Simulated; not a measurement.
C₂H₈OSn, SMILES CO[CH2][SnH3], vertical energies of changing the electron count

Program: the Python package of the program (0.2.0).

Typed at the interpreter:
```pycon
>>> import dft as az
>>> SETTINGS = {
...     "basis": "def2-SVPD",
...     "xc": "hf",
... }
>>> def single_point(molecule, charge=0, unpaired=0):
...     calc = molecule.calculation().basis(gaussian=SETTINGS["basis"]).functional(SETTINGS["xc"])
...     if charge:
...         calc = calc.charge(charge)
...     if unpaired:
...         calc = calc.spin("collinear", total=unpaired)
...     return calc.run().report["free_energy_ev"]
...
>>> geometry_ang = [
...     ("C", (-0.7731, 1.5691, 0.1262)),
...     ("O", (-0.7915, 0.4888, 0.9667)),
...     ("C", (0.4289, -0.1569, 0.8476)),
...     ("Sn", (0.4943, -1.6015, -0.7274)),
...     ("H", (-0.6048, 1.3275, -0.9584)),
...     ("H", (-1.841, 2.0664, 0.1434)),
...     ("H", (-0.0832, 2.3978, 0.4648)),
...     ("H", (0.6856, -0.694, 1.7987)),
...     ("H", (1.3211, 0.5598, 0.7649)),
...     ("H", (-0.9082, -2.7168, -0.4349)),
...     ("H", (0.2012, -0.803, -2.2411)),
...     ("H", (1.9477, -2.4925, -0.7166)),
... ]
>>> molecule = az.Crystal.molecule()
>>> for symbol, xyz in geometry_ang:
...     molecule = molecule.atom(symbol, xyz)
...
>>> # delta-SCF style differences, no relaxation
>>> parent = single_point(molecule, 0, 0)
>>> cation = single_point(molecule, 1, 1)
>>> print(f"E(N)   = {parent:.5f} eV")
E(N)   = -10024.94895 eV
>>> print(f"E(N-1) = {cation:.5f} eV  (1 unpaired)")
E(N-1) = -10016.41067 eV  (1 unpaired)
>>> print(f"vertical ionisation energy {cation - parent:.3f} eV")
vertical ionisation energy 8.538 eV
>>> anion = single_point(molecule, -1, 1)
>>> print(f"E(N+1) = {anion:.5f} eV  (1 unpaired)")
E(N+1) = -10023.10337 eV  (1 unpaired)
>>> print(f"vertical electron affinity {parent - anion:.3f} eV" + ("" if anion < parent else " (unbound in this basis)"))
vertical electron affinity -1.846 eV (unbound in this basis)
>>> print(f"fundamental gap IP - EA = {cation + anion - 2 * parent:.3f} eV")
fundamental gap IP - EA = 10.384 eV
```

At this unrelaxed geometry removing an electron costs 8.54 eV and an added one is unbound in this basis (by 1.85 eV).

What to keep in mind:
- Total energies depend on the basis set; only differences at equal settings carry meaning.
- The geometry is a force-field or estimated start, not a minimum of this method, and the basis set is short of its limit. All parts are taken at fixed geometry, without zero-point energy. At an unrelaxed start these energies can be a whole eV from those at the minimum, and a small affinity can change sign.
- def2 sets replace the cores of elements past krypton by effective core potentials.
- Hartree-Fock leaves correlation out, so bond, atomisation and ionisation energies come out well too low.
- A negative electron affinity means that the anion is unbound here; its size hangs on the basis and tends to about zero as the basis grows, and so does its part in any gap built on it.
- Wall time of the script: 52 s on 1 thread of Arm Neoverse V1, on a shared host, peak memory 0.72 GiB.
